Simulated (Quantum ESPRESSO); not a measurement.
Crystal: Be4H.

```
Be H
1.0
    -1.35672    2.25312    2.59938
     1.35672   -2.25312    2.59938
     1.35672    2.25312   -2.59938
Be H
4 1
Direct
  0.53800 0.34213 0.19587
  0.14626 0.34213 0.80413
  0.85374 0.65787 0.19587
  0.46200 0.65787 0.80413
  0.00000 0.00000 0.00000
```

The cell was built by a generator and needn't be a form met in nature.

Base run:

```yaml
Program: Quantum ESPRESSO 7.5
Functional: PBE
Potentials_or_basis: SSSP 1.3 efficiency PBE
Cutoff: 816 eV
Density_cutoff: 6531 eV
k_mesh: 11 × 11 × 11
Occupations: fermi-dirac, width 0.05 eV
Spin: no spin polarisation
```

Its results: band gap on the k mesh none (metal or under the smearing width); pressure 70.4 GPa; largest force 0.781 eV/Å.

**Question.** The run is repeated on the same cell with these changes: potentials or basis from SSSP 1.3 efficiency PBE to PseudoDojo 0.4 SR PBEsol stringent; cutoff from 816 eV to 1442 eV; density cutoff from 6531 eV to 5769 eV; occupations from fermi-dirac, width 0.05 eV to gaussian, width 0.2 eV. What comes out?

**Answer.** Band gap on the k mesh none (metal or under the smearing width); pressure 69.5 GPa; largest force 0.771 eV/Å.

Caveats: the pressure on the cell as given is tens of GPa; the potentials were made for another functional, which shifts forces and pressure (some runs).

Of two timed runs behind this (PBE single point; inputs of 5 atoms), the shorter took 42 s of wall time and the longer 95 s, on one thread of Intel Xeon 6975P-C (Granite Rapids). The hosts were shared with other jobs.
